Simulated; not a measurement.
# SiRh: further runs on a relaxed guess

Computed with an electronic-structure code (DFT PBE, scalar-relativistic, plane waves, PAW, unless a step's input says otherwise).

## 1. Starting point

It takes space group P-6m2 (No. 187, hexagonal). The conventional cell has a = 3.877 Å, b = 3.877 Å, c = 23.800 Å, α = 90.00°, β = 90.00°, γ = 120.00°. Si (site symmetry -6m2) has 3 Rh at 2.24 Å as nearest neighbours. Rh (site symmetry -6m2) is surrounded by 3 Si at 2.24 Å.

Structure file:

```
CELL_PARAMETERS angstrom
3.87683 0.00000 0.00000
-1.93842 3.35744 0.00000
0.00000 0.00000 23.80000
ATOMIC_POSITIONS crystal
Si 0.00000 0.00000 0.29412
Rh 0.33333 0.66667 0.29412
```

It is the end of an earlier relaxation with the same method, from an invented guess; it needn't be the stable form of this composition. At a tolerance of 0.05 Å it has layer group p-6m2 (No. 78); it has 6.51 Å²/atom, an uncorrected energy of +0.66 eV/atom over the elements.

It is a sheet, periodic along a and b, with vacuum along c; volumes and pressures of the box carry no meaning, and space groups named for it are those of the box.

## 2. Electronic structure at the relaxed geometry

Contents of input.yaml:

```yaml
crystal:
  lattice:
    - [3.876833716, 0.0, 0.0]
    - [-1.938416858, 3.3574364843, 0.0]
    - [0.0, 0.0, 23.8]
  atoms:
    - { symbol: Si, position: [0.0, 0.0, 0.2941176471] }
    - { symbol: Rh, position: [0.3333333333, 0.6666666667, 0.2941176471] }
  periodic: [true, true, false]
basis:
  ecutwfc: 420
kpoints:
  mp_grid: { grid: [18, 18, 1] }
  band_path:
    path:
      - [0.0, 0.0, 0.0]
      - [0.5, 0.0, 0.0]
      - [0.33333333, 0.33333333, 0.0]
      - [0.0, 0.0, 0.0]
    npoints: 14
hamiltonian:
  xc: pbe
scf:
  occupations: { method: gaussian, width: 0.1 }
  n_extra_bands: 6
output:
  forces: true
  stress: true
  eigenvalues: true
  populations: true
  dos: { projected: true, de: 0.02, nscf_kmesh: { grid: [22, 22, 1] } }
  bader: true
  write_density: true
  write_potential: true
  elf: true
  volumetric_format: npy
```

On the command line:

```bash
$ dft run input.yaml --threads 1 --pin off --max-ram 2048MiB --backend cpu --events-out ev --progress --plain --runs-dir out
```

What time and memory should one allow on 1 thread of Arm Neoverse N1, shared host?

About 2.8 min, with a peak of 0.54 GiB.
